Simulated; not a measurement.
# TiAg: one candidate of a structure search

The task: take a trial cell of TiAg to zero force and stress.

Computed with an electronic-structure code (DFT PBE, scalar-relativistic, plane waves, PAW, unless a step's input says otherwise).

## 1. Starting point

Symmetry: Fm-3m, No. 225, cubic system. Conventional cell: a = 5.018 Å, b = 5.018 Å, c = 5.018 Å, α = 90.00°, β = 90.00°, γ = 90.00°. Ti (site symmetry m-3m) is surrounded by 6 Ag at 2.51 Å. Around Ag (site symmetry m-3m) lie 6 Ti at 2.51 Å.

Structure file:

```cif
data_structure
_symmetry_space_group_name_H-M 'Fm-3m'
_symmetry_Int_Tables_number 225
_cell_length_a 5.0184
_cell_length_b 5.0184
_cell_length_c 5.0184
_cell_angle_alpha 90.000
_cell_angle_beta 90.000
_cell_angle_gamma 90.000
_cell_volume 126.39
loop_
_atom_site_label
_atom_site_type_symbol
_atom_site_symmetry_multiplicity
_atom_site_Wyckoff_symbol
_atom_site_fract_x
_atom_site_fract_y
_atom_site_fract_z
_atom_site_occupancy
Ti1 Ti 4 a 0.00000 0.00000 0.00000 1
Ag1 Ag 4 b 0.50000 0.00000 0.00000 1
```

A structure generator made this guess: species swapped into a database cell of LuTe (Fm-3m, No. 225), with Ti on the Lu sites and Ag on the Te sites. Lengths come from tabulated atomic sizes and are only a guess.

## 2. The guess as it stands, on a coarse mesh

Contents of input.yaml:

```yaml
crystal:
  lattice:
    - [0.0, 2.50921059, 2.50921059]
    - [2.50921059, 0.0, 2.50921059]
    - [2.50921059, 2.50921059, 0.0]
  atoms:
    - { symbol: Ti, position: [0.0, 0.0, 0.0] }
    - { symbol: Ag, position: [0.5, 0.5, 0.5] }
basis:
  ecutwfc: 420
kpoints:
  mp_grid: { grid: [6, 6, 6] }
hamiltonian:
  xc: pbe
scf:
  occupations: { method: gaussian, width: 0.1 }
  lower_state_search: "off"
output:
  forces: true
  stress: true
  eigenvalues: true
```

Started as:

```bash
dft run input.yaml --threads 1 --pin off --max-ram 2048MiB --backend cpu --events-out ev --progress --plain --runs-dir out
```

The log of the run, shortened:

```text
[...]
SCF converged after 6 iterations
Free energy (F): -10088.282445 eV
[...]
E sigma→0 (E₀):  -10088.277143 eV
Entropy (-TS):   -0.010603 eV (-5.301 meV/atom)
Fermi energy:    17.559331 eV
[...]
--- Forces (eV/Å), atoms counted from 1 ---
  atom   1  Ti    -0.00000000     0.00000000     0.00000000
  atom   2  Ag     0.00000000     0.00000000    -0.00000000
[...]
--- Stress (GPa, compression-positive) ---
       33.040553       0.000000       0.000000
        0.000000      33.040553      -0.000000
       -0.000000      -0.000000      33.040553
  P = ⅓ Tr σ = 33.0406 GPa (330.406 kbar)
--- Band table (eV; the first three rows and the last of 16) ---
  k-point 0: bands = ["-76.0678", "-39.6282", "-39.5241", "-39.5241", "-39.5241", "-15.8867", "-15.8867", "-15.8867", "9.7358", "10.6519", "10.6519", "10.9572", "10.9572", "10.9572", "18.9011", "18.9011", "18.9011", "20.1584", "20.1584", "26.6587"]
[...]
```

Wall time 0.56 s (1 thread of Intel Xeon 6975P-C (Granite Rapids), shared host); peak memory 0.34 GiB.

The probe gives pressure 33.0 GPa, largest force 0.00 eV/Å, gap on this mesh none (metal). A guess like this is first relaxed loosely on the coarse mesh.

## 3. Coarse relaxation

input.yaml: that of step 2 with these lines changed.

```diff
@@ -21 +21,6 @@
   eigenvalues: true
+relax:
+  adjacent_minimum: "off"
+  f_tol: 0.04
+  max_steps: 70
+  cell: { stress_tol: 0.4 }
```

Started as:

```bash
dft run input.yaml --threads 1 --pin off --max-ram 2048MiB --backend cpu --events-out ev --progress --plain --runs-dir out
```

The log of the run:

```text
Warning: RAYON_NUM_THREADS=1 ignored (pool sized by the plan → 1); use --threads N
Engine: dft, x86_64-unknown-linux-gnu
Pseudopotentials: kind: paw
Pseudopotential: Ti, paw, valence charge 12, recommended cutoff 420 eV (normal), Ti.paw
Pseudopotential: Ag, paw, valence charge 19, recommended cutoff 420 eV (normal), Ag.paw
Functional definition: PBE
  parameter kappa = 0.804
  parameter beta = 0.06672455060314922
  exchange = pbe_x(kappa = kappa, mu = beta*pi^2/3)
  correlation = pbe_c(beta = beta)
Crystal: 2 atoms, lattice volume = 31.597 Å³
Basis set: ecut = 420 eV, 609 PW (Γ), exchange–correlation on 48×48×48 points (8 copies of the dense FFT grid, shifted against one another)
Bands: 20, of which v1, the nominal top of the filled ones, is band 16 counted from 1 (15 counted from 0)
Symmetry: 48 space group operations
Space group: Fm-3m (ITA 225), of the structure as read, at distance tolerance 3.2e-5 Å
k-points: 16 of 216
Non-local potential: Ti, projectors of the file, l = 0: 3, l = 1: 2, l = 2: 3, l = 3: 1
Non-local potential: Ag, projectors of the file, l = 0: 3, l = 1: 2, l = 2: 2, l = 3: 1
PAW form: soft (Blöchl's): semilocal exchange-correlation on the pseudo side does not see the compensation charge
PAW one-centre angular grid: Ti, 590 points (default); XC on 64 Gauss nodes
PAW one-centre angular grid: Ag, 590 points (default); XC on 64 Gauss nodes
Initial density: superposition of atomic densities (neutral atoms: chi_scale 0, normalization atom), corrected by the library's trained network
Initial wavefunctions: pseudopotential atomic-orbital guess
Functional: x = pbe(κ = 0.804, μ = 0.2195149727645171), c = pbe(β = 0.06672455060314922)
SCF iter   1: F=—  HF=-10088.283071 eV  |F-HF|=—  |Δ(HF+E_count)|=         —  Δρ=3.55e-3  dr2=5.49e-3  ethr=1.77e-3  ⟨swp⟩=4.0  Hψ=1202  notcnv=0
preconditioner: auto → none  [insulator: Δε(μ)=0.136 eV  Ē_g=6.891 eV  σ=0.100 eV  W_gap=0.61  n_scr=14 (ndim 8)  ℏωp=25.6 eV  f_vac=0.000  D(μ)=2.18/eV (n_scr^D=14)  ε∞_Penn≈14.8]
SCF iter   2: F=—  HF=-10088.282492 eV  |F-HF|=—  |Δ(HF+E_count)|=   5.78e-4  Δρ=1.18e-3  dr2=6.05e-4  ethr=1.77e-5  ⟨swp⟩=1.8  Hψ=467  notcnv=0
SCF iter   3: F=—  HF=-10088.282453 eV  |F-HF|=—  |Δ(HF+E_count)|=   3.90e-5  Δρ=2.64e-4  dr2=1.59e-5  ethr=1.95e-6  ⟨swp⟩=1.8  Hψ=356  notcnv=0
SCF iter   4: F=—  HF=-10088.282444 eV  |F-HF|=—  |Δ(HF+E_count)|=   9.56e-6  Δρ=7.07e-5  dr2=8.32e-7  ethr=5.12e-8  ⟨swp⟩=2.1  Hψ=505  notcnv=0
iter 5 did not close the SCF: its close was put off for the readings that it lacked (scf_convergence_deferred on its scf_iter line)
SCF iter   5: F=-10088.282445 eV  HF=-10088.282445 eV  |F-HF|=3.61e-8  |Δ(HF+E_count)|=   9.56e-7  Δρ=1.14e-5  dr2=1.60e-8  ethr=2.68e-9  ⟨swp⟩=2.1  Hψ=484  notcnv=0
SCF iter   6: F=-10088.282445 eV  HF=-10088.282445 eV  |F-HF|=3.09e-11  |Δ(HF+E_count)|=   3.85e-8  Δρ=1.32e-6  dr2=3.65e-10  ethr=5.16e-11  ⟨swp⟩=3.1  Hψ=1138  notcnv=0
SCF 1 converged in 6 iterations: F = -10088.282445 eV  dr2 = 3.65e-10
relax step   1: F+E_penalty+E_count = -10088.28244476 eV  Δ(F+E_penalty+E_count) = +0.000e0 eV  max|allowed force component| = 4.036e-29 eV/Å  Δτ_max = 0.0000 Å  P = +33.041 GPa  Ω = 31.597 Å³  (6 SCF iters, dr2 threshold 1.00e-7 eV, accepted)
Crystal: 2 atoms, lattice volume = 36.447 Å³
Basis set: ecut = 420 eV, 725 PW (Γ), exchange–correlation on 48×48×48 points (8 copies of the dense FFT grid, shifted against one another)
Initial density: handed on by an earlier stage of this run
Initial wavefunctions: those handed on with the density
iter 1 solved again at ethr=1.65e-3 eV; its pass at ethr=3.10e-3 eV (dr2=5.10e-1 eV) is discarded
SCF iter   1: F=—  HF=-10088.976582 eV  |F-HF|=—  |Δ(HF+E_count)|=         —  Δρ=2.95e-2  dr2=5.12e-1  ethr=1.65e-3  ⟨swp⟩=1.0  Hψ=1687  notcnv=0
preconditioner: auto → none  [insulator: Δε(μ)=0.110 eV  Ē_g=6.570 eV  σ=0.100 eV  W_gap=0.53  n_scr=14 (ndim 8)  ℏωp=23.8 eV  f_vac=0.000  D(μ)=4.14/eV (n_scr^D=58)  ε∞_Penn≈14.1]
SCF iter   2: F=—  HF=-10088.876904 eV  |F-HF|=—  |Δ(HF+E_count)|=   9.97e-2  Δρ=9.17e-3  dr2=2.41e-2  ethr=1.65e-3  ⟨swp⟩=2.0  Hψ=504  notcnv=0
SCF iter   3: F=—  HF=-10088.869901 eV  |F-HF|=—  |Δ(HF+E_count)|=   7.00e-3  Δρ=2.53e-3  dr2=3.49e-3  ethr=7.78e-5  ⟨swp⟩=2.5  Hψ=674  notcnv=0
SCF iter   4: F=—  HF=-10088.869070 eV  |F-HF|=—  |Δ(HF+E_count)|=   8.31e-4  Δρ=4.81e-4  dr2=2.90e-5  ethr=1.13e-5  ⟨swp⟩=2.1  Hψ=410  notcnv=0
SCF iter   5: F=—  HF=-10088.869068 eV  |F-HF|=—  |Δ(HF+E_count)|=   2.67e-6  Δρ=6.15e-5  dr2=3.16e-7  ethr=9.34e-8  ⟨swp⟩=2.0  Hψ=560  notcnv=0
SCF iter   6: F=-10088.869068 eV  HF=-10088.869068 eV  |F-HF|=6.63e-8  |Δ(HF+E_count)|=   8.62e-7  Δρ=1.26e-5  dr2=7.84e-8  ethr=6.45e-10  ⟨swp⟩=5.8  Hψ=1404  notcnv=0
SCF 2 converged in 6 iterations: F = -10088.869068 eV  dr2 = 7.84e-8
relax step   2: F+E_penalty+E_count = -10088.86906839 eV  Δ(F+E_penalty+E_count) = -5.866e-1 eV  max|allowed force component| = 3.622e-29 eV/Å  Δτ_max = 0.0000 Å  P = +8.616 GPa  Ω = 36.447 Å³  energy of the carried Pulay correction = -1.552e-3 eV  (6 SCF iters, dr2 threshold 2.00e-7 eV, accepted)
Crystal: 2 atoms, lattice volume = 38.529 Å³
Basis set: ecut = 420 eV, 749 PW (Γ), exchange–correlation on 48×48×48 points (8 copies of the dense FFT grid, shifted against one another)
iter 1 solved again at ethr=2.21e-4 eV; its pass at ethr=3.10e-3 eV (dr2=6.86e-2 eV) is discarded
SCF iter   1: F=—  HF=-10088.951108 eV  |F-HF|=—  |Δ(HF+E_count)|=         —  Δρ=1.05e-2  dr2=6.88e-2  ethr=2.21e-4  ⟨swp⟩=1.0  Hψ=1633  notcnv=0
preconditioner: auto → Kerker (q_TF=auto, 2.631 Å⁻¹)  [metal: Δε(μ)=0.110 eV  Ē_g=5.955 eV  σ=0.100 eV  W_gap=0.46  n_scr=14 (ndim 8)  ℏωp=23.2 eV  f_vac=0.000  D(μ)=4.12/eV (n_scr^D=58)]
SCF iter   2: F=—  HF=-10088.938011 eV  |F-HF|=—  |Δ(HF+E_count)|=   1.31e-2  Δρ=3.74e-3  dr2=3.25e-3  ethr=2.21e-4  ⟨swp⟩=2.1  Hψ=501  notcnv=0
SCF iter   3: F=—  HF=-10088.937283 eV  |F-HF|=—  |Δ(HF+E_count)|=   7.28e-4  Δρ=1.94e-3  dr2=1.31e-3  ethr=1.05e-5  ⟨swp⟩=1.4  Hψ=470  notcnv=0
SCF iter   4: F=—  HF=-10088.937055 eV  |F-HF|=—  |Δ(HF+E_count)|=   2.28e-4  Δρ=1.02e-3  dr2=3.77e-4  ethr=4.23e-6  ⟨swp⟩=1.6  Hψ=360  notcnv=0
SCF iter   5: F=—  HF=-10088.936934 eV  |F-HF|=—  |Δ(HF+E_count)|=   1.21e-4  Δρ=2.41e-4  dr2=2.15e-5  ethr=1.22e-6  ⟨swp⟩=2.1  Hψ=468  notcnv=0
SCF iter   6: F=—  HF=-10088.936920 eV  |F-HF|=—  |Δ(HF+E_count)|=   1.36e-5  Δρ=4.93e-5  dr2=1.50e-6  ethr=6.95e-8  ⟨swp⟩=2.6  Hψ=546  notcnv=0
SCF iter   7: F=-10088.936920 eV  HF=-10088.936920 eV  |F-HF|=3.86e-8  |Δ(HF+E_count)|=   1.47e-7  Δρ=1.19e-5  dr2=6.98e-8  ethr=6.45e-10  ⟨swp⟩=5.2  Hψ=1332  notcnv=0
SCF 3 converged in 7 iterations: F = -10088.936920 eV  dr2 = 6.98e-8
relax step   3: F+E_penalty+E_count = -10088.93692025 eV  Δ(F+E_penalty+E_count) = -6.785e-2 eV  max|allowed force component| = 2.238e-29 eV/Å  Δτ_max = 0.0000 Å  P = +2.202 GPa  Ω = 38.529 Å³  energy of the carried Pulay correction = -2.153e-3 eV  (7 SCF iters, dr2 threshold 2.00e-7 eV, accepted)
Crystal: 2 atoms, lattice volume = 39.491 Å³
iter 1 solved again at ethr=4.10e-5 eV; its pass at ethr=3.10e-3 eV (dr2=1.27e-2 eV) is discarded
SCF iter   1: F=—  HF=-10088.945044 eV  |F-HF|=—  |Δ(HF+E_count)|=         —  Δρ=4.51e-3  dr2=1.29e-2  ethr=4.10e-5  ⟨swp⟩=1.1  Hψ=1610  notcnv=0
preconditioner: auto → Kerker (q_TF=auto, 2.620 Å⁻¹)  [metal: Δε(μ)=0.109 eV  Ē_g=5.732 eV  σ=0.100 eV  W_gap=0.44  n_scr=14 (ndim 8)  ℏωp=22.9 eV  f_vac=0.000  D(μ)=4.19/eV (n_scr^D=58)]
SCF iter   2: F=—  HF=-10088.942624 eV  |F-HF|=—  |Δ(HF+E_count)|=   2.42e-3  Δρ=1.64e-3  dr2=6.45e-4  ethr=4.10e-5  ⟨swp⟩=2.1  Hψ=424  notcnv=0
SCF iter   3: F=—  HF=-10088.942487 eV  |F-HF|=—  |Δ(HF+E_count)|=   1.38e-4  Δρ=8.68e-4  dr2=2.57e-4  ethr=2.08e-6  ⟨swp⟩=1.8  Hψ=375  notcnv=0
SCF iter   4: F=—  HF=-10088.942421 eV  |F-HF|=—  |Δ(HF+E_count)|=   6.60e-5  Δρ=2.75e-4  dr2=3.12e-5  ethr=8.28e-7  ⟨swp⟩=2.2  Hψ=568  notcnv=0
SCF iter   5: F=—  HF=-10088.942396 eV  |F-HF|=—  |Δ(HF+E_count)|=   2.50e-5  Δρ=5.33e-5  dr2=1.19e-6  ethr=1.01e-7  ⟨swp⟩=2.2  Hψ=468  notcnv=0
SCF iter   6: F=-10088.942396 eV  HF=-10088.942396 eV  |F-HF|=2.49e-8  |Δ(HF+E_count)|=   1.19e-7  Δρ=1.17e-5  dr2=6.92e-8  ethr=6.45e-10  ⟨swp⟩=5.0  Hψ=1427  notcnv=0
SCF 4 converged in 6 iterations: F = -10088.942396 eV  dr2 = 6.92e-8
relax step   4: F+E_penalty+E_count = -10088.94239579 eV  Δ(F+E_penalty+E_count) = -5.476e-3 eV  max|allowed force component| = 3.629e-29 eV/Å  Δτ_max = 0.0000 Å  P = -0.242 GPa  Ω = 39.491 Å³  energy of the carried Pulay correction = -2.419e-3 eV  (6 SCF iters, dr2 threshold 2.00e-7 eV, accepted)
Basis set: ecut = 420 eV, 749 PW (Γ), exchange–correlation on 54×54×54 points (8 copies of the dense FFT grid, shifted against one another)
Initial wavefunctions: pseudopotential atomic-orbital guess (no wavefunctions were taken with the density)
iter 1 solved again at ethr=3.64e-8 eV; its pass at ethr=3.10e-3 eV (dr2=1.13e-5 eV) is discarded
SCF iter   1: F=—  HF=-10088.946988 eV  |F-HF|=—  |Δ(HF+E_count)|=         —  Δρ=7.51e-4  dr2=1.10e-5  ethr=3.64e-8  ⟨swp⟩=3.0  Hψ=2093  notcnv=0
preconditioner: auto → Kerker (q_TF=auto, 2.620 Å⁻¹)  [metal: Δε(μ)=0.075 eV  Ē_g=5.631 eV  σ=0.100 eV  W_gap=0.36  n_scr=14 (ndim 8)  ℏωp=22.9 eV  f_vac=0.000  D(μ)=4.07/eV (n_scr^D=58)]
SCF iter   2: F=—  HF=-10088.947462 eV  |F-HF|=—  |Δ(HF+E_count)|=   4.74e-4  Δρ=3.88e-4  dr2=3.98e-6  ethr=3.55e-8  ⟨swp⟩=2.0  Hψ=548  notcnv=0
SCF iter   3: F=—  HF=-10088.947591 eV  |F-HF|=—  |Δ(HF+E_count)|=   1.29e-4  Δρ=4.94e-5  dr2=2.78e-7  ethr=1.28e-8  ⟨swp⟩=2.0  Hψ=528  notcnv=0
SCF iter   4: F=—  HF=-10088.947613 eV  |F-HF|=—  |Δ(HF+E_count)|=   2.17e-5  Δρ=5.36e-6  dr2=6.06e-9  ethr=8.96e-10  ⟨swp⟩=1.8  Hψ=346  notcnv=0
iter 5 did not close the SCF: its close was put off for the readings that it lacked (scf_convergence_deferred on its scf_iter line)
SCF iter   5: F=-10088.947613 eV  HF=-10088.947613 eV  |F-HF|=5.49e-10  |Δ(HF+E_count)|=   6.60e-9  Δρ=1.88e-6  dr2=5.36e-10  ethr=1.96e-11  ⟨swp⟩=2.1  Hψ=512  notcnv=0
SCF iter   6: F=-10088.947613 eV  HF=-10088.947613 eV  |F-HF|=2.55e-11  |Δ(HF+E_count)|=  5.64e-10  Δρ=5.81e-7  dr2=9.04e-11  ethr=1.73e-12  ⟨swp⟩=1.2  Hψ=963  notcnv=0
SCF 5 converged in 6 iterations: F = -10088.947613 eV  dr2 = 9.04e-11
relax step   5: F+E_penalty+E_count = -10088.94761259 eV  Δ(F+E_penalty+E_count) = -5.217e-3 eV  max|allowed force component| = 2.445e-29 eV/Å  Δτ_max = 0.0000 Å  P = +0.083 GPa  Ω = 39.491 Å³  stress off target by 8.28e-2 GPa  SCF on the basis re-selected at this cell (its energy is not comparable with the rows above)  (6 SCF iters)
basis re-selected at this cell: Δ(F+E_penalty+E_count) = -5.217e-3 eV, ΔP = +0.325 GPa vs the last step (what re-selecting the basis moved, of the pressure what is left beyond the Pulay correction that the steps carried, after the strain that the cell walked since its last selection, with what the two solves' SCF thresholds leave and, on support functions, any second-order correction that the steps lacked; it is no measure of the basis error at this ecutwfc). The dense FFT grid was sized anew with the basis: this SCF ran on 27×27×27 points, the steps before it on 24×24×24, so part of this shift can come from that change (see relax.cell in the input reference). This SCF's stress stands 8.28e-2 GPa from its target on what of the cell is left free (relax.cell.stress_tol is 4.00e-1 GPa) and its largest allowed force component is 2.45e-29 eV/Å (relax.f_tol is 4.00e-2 eV/Å): within both
SCF converged after 6 iterations
Free energy (F): -10088.947613 eV
Harris-Foulkes:  -10088.947613 eV  (|F-HF|=2.55e-11)
Internal energy: -10088.927273 eV  (E = F + TS)
E sigma→0 (E₀):  -10088.937443 eV
Entropy (-TS):   -0.020340 eV (-10.170 meV/atom)
Fermi energy:    13.270193 eV
--- Per-component energies (eV) ---
  E_band       = -492.092342
  E_kinetic    = 796.976149
  E_local      = -3554.196348  (includes V_loc(G=0)·N_el)
  E_nonlocal   = 85.926978
  E_hartree    = 1557.296947
  E_xc         = -281.950638
  E_vxc        = -356.318188  (∫ρ·V_xc dr)
  E_paw        = -4947.323527  (= ΣΔE_a)
  E_vpaw       = -579.075200  (= ΣTr[D̂ρ^β])
  E_aug_tail   = 0.000413  (compensation charges beyond the density's cutoff)
  E_ewald      = -3745.657247
  E_smearing   = -0.020340  (= −TS)
  E_closure    = 0.000000  (closes the sum)
  Σ components = -10088.947613   (vs F -10088.947613, Δ=0.00e0)
--- Forces (eV/Å), atoms counted from 1 ---
  atom   1  Ti     0.00000000    -0.00000000     0.00000000
  atom   2  Ag     0.00000000    -0.00000000    -0.00000000
  max |Σ_I F_I| component: 5.21e-29 eV/Å
--- Stress (GPa, compression-positive) ---
        0.082795       0.000000      -0.000000
        0.000000       0.082795       0.000000
       -0.000000       0.000000       0.082795
  P = ⅓ Tr σ = 0.0828 GPa (0.828 kbar)
--- Band table (eV; the first three rows and the last of 16) ---
  k-point 0: bands = ["-79.5642", "-44.2902", "-43.0105", "-43.0105", "-43.0105", "-20.5166", "-20.5166", "-20.5166", "6.5646", "7.5330", "7.5330", "7.7968", "7.7968", "7.7968", "14.2028", "14.2028", "14.2028", "15.0252", "15.0252", "22.0621"]
  k-point 1: bands = ["-79.5641", "-44.2916", "-43.0107", "-43.0107", "-43.0091", "-20.5272", "-20.5194", "-20.5194", "7.0411", "7.6406", "7.6406", "7.8200", "7.9203", "7.9203", "13.8826", "14.0903", "14.0903", "14.6140", "14.6140", "19.6428"]
  k-point 2: bands = ["-79.5641", "-44.2945", "-43.0109", "-43.0109", "-43.0061", "-20.5485", "-20.5251", "-20.5251", "7.6255", "7.8454", "7.8454", "8.2330", "8.2330", "8.6920", "12.9094", "13.3837", "13.3837", "14.3481", "14.3481", "16.4879"]
  k-point 15: bands = ["-79.5640", "-44.2885", "-43.0142", "-43.0130", "-43.0097", "-20.5460", "-20.5358", "-20.5350", "7.5618", "7.5811", "7.9611", "8.2090", "8.5667", "10.7159", "12.5956", "13.3594", "13.6379", "14.5833", "15.0995", "16.2406"]
--- Relaxed structure (4 steps of the walk, 4 accepted, 1 SCFs on fresh bases) ---
  F+E_penalty+E_count = -10088.94761259 eV   max|allowed force component| = 2.445e-29 eV/Å   (the final SCF, on the basis selected at the relaxed cell)
  cell:  # Å, volume = 39.4906 Å³
    - [2.9296343841281995e-34, 2.702846212315904, 2.702846212315904]
    - [2.702846212315904, -6.623983586610141e-34, 2.702846212315904]
    - [2.702846212315904, 2.702846212315904, 6.367170254793091e-35]
  atoms:
    - { symbol: Ti, position: [2.398575512232503e-35, -2.558480546382689e-35, -3.517910751278714e-35] }
    - { symbol: Ag, position: [0.5, 0.5, 0.5] }
```

It took 3.1 s on 1 thread of Intel Xeon 6975P-C (Granite Rapids), shared host; peak memory 0.37 GiB.

Step by step:

| step | energy from step 1 (eV/cell) | largest force component (eV/Å) | pressure (GPa) | volume (Å³) |
| --- | --- | --- | --- | --- |
| 1 | 0.0000 | 0.0000 | 33.04 | 31.60 |
| 2 | -0.5866 | 0.0000 | 8.62 | 36.45 |
| 3 | -0.6545 | 0.0000 | 2.20 | 38.53 |
| 4 | -0.6600 | 0.0000 | -0.24 | 39.49 |
| 5 | -0.6652 | 0.0000 | 0.08 | 39.49 |

Step 1 is the start. Step 5 repeats the geometry before it on a plane-wave basis chosen anew for that cell, so its energy need not be comparable with the rows above.

Lengths and angles in the start's conventional setting:

|  | before | after | change |
| --- | --- | --- | --- |
| a (Å) | 5.018 | 5.406 | +7.7 % |
| b (Å) | 5.018 | 5.406 | +7.7 % |
| c (Å) | 5.018 | 5.406 | +7.7 % |
| volume (Å³/atom) | 15.80 | 19.75 | +25.0 % |
| shortest distance (Å) | 2.509 | 2.703 | +7.7 % |
| space group (0.01 Å) | Fm-3m | Fm-3m | same |

The run keeps the 48 symmetry operations of the start, so it could not have lowered the symmetry.

## 4. Spin check on a coarse mesh

Contents of input.yaml:

```yaml
crystal:
  lattice:
    - [0.0, 2.7028462123, 2.7028462123]
    - [2.7028462123, 0.0, 2.7028462123]
    - [2.7028462123, 2.7028462123, 0.0]
  atoms:
    - { symbol: Ti, position: [0.0, 0.0, 0.0], spin: 1.0 }
    - { symbol: Ag, position: [0.5, 0.5, 0.5] }
basis:
  ecutwfc: 420
kpoints:
  mp_grid: { grid: [6, 6, 6] }
hamiltonian:
  xc: pbe
scf:
  occupations: { method: gaussian, width: 0.1 }
  lower_state_search: "off"
output:
  forces: true
  stress: true
  eigenvalues: true
  populations: true
magnetization:
  spin_polarized: true
```

Started as:

```bash
dft run input.yaml --threads 1 --pin off --max-ram 2048MiB --backend cpu --events-out ev --progress --plain --runs-dir out
```

The log of the run, shortened:

```text
[...]
SCF converged after 17 iterations
Magnetization: 1.1970 μB (16.0985 up, 14.9015 down)
Absolute magnetization: 1.2006 μB (∫|ρ↑−ρ↓|, with the PAW one-centre terms)
Spin contamination: 0.0063 ħ² per cell (⟨S²⟩ above its minimum at these occupations)
Per-site moments (μB) at R_I (Å): [(0.8452486003493599, 1.11492406257375), (0.06659331043126614, 1.11492406257375)]
Free energy (F): -10088.967034 eV
[...]
E sigma→0 (E₀):  -10088.958095 eV
Entropy (-TS):   -0.017879 eV (-8.940 meV/atom)
Fermi energy:    13.290659 eV
[...]
--- Forces (eV/Å), atoms counted from 1 ---
  atom   1  Ti    -0.00000000     0.00000000    -0.00000000
  atom   2  Ag     0.00000000     0.00000000    -0.00000000
[...]
--- Stress (GPa, compression-positive) ---
        1.540425       0.000000      -0.000000
        0.000000       1.540425       0.000000
        0.000000      -0.000000       1.540425
  P = ⅓ Tr σ = 1.5404 GPa (15.404 kbar)
--- Band table (eV; the first three rows and the last of 32) ---
  k-point 0 ↑: bands = ["-79.5336", "-44.6014", "-42.9823", "-42.9823", "-42.9823", "-20.8342", "-20.8342", "-20.8342", "6.4175", "7.4957", "7.4957", "7.7784", "7.7784", "7.7784", "13.9649", "13.9649", "13.9649", "14.6712", "14.6712", "21.9072"]
[...]
--- Löwdin populations: 2 sites ---
  site symbol       q [e]    m [muB]
     0     Ti     11.7868     1.1371
     1     Ag     18.8250     0.0078
  spilling = 0.012523 (of n_electrons = 31.000000)
```

It took 1.9 s on 1 thread of Intel Xeon 6975P-C (Granite Rapids), shared host; peak memory 0.36 GiB.

Per atom:

| atom | moment in the atom's sphere (μB) | Löwdin electrons |
| --- | --- | --- |
| Ti1 | 0.85 | 11.79 |
| Ag2 | 0.07 | 18.82 |

The Löwdin counts miss 0.39 of the 31 electrons, which the atomic orbitals do not span, so they are no charges.

The same cell is solved with trial moments on Ti. The largest site moment that stays is 0.85 μB and the cell's total 1.20 μB. The workflow keeps spin only above 0.25 μB on a site, so spin is kept from here on.

(Part 1 of 2 ends here.)
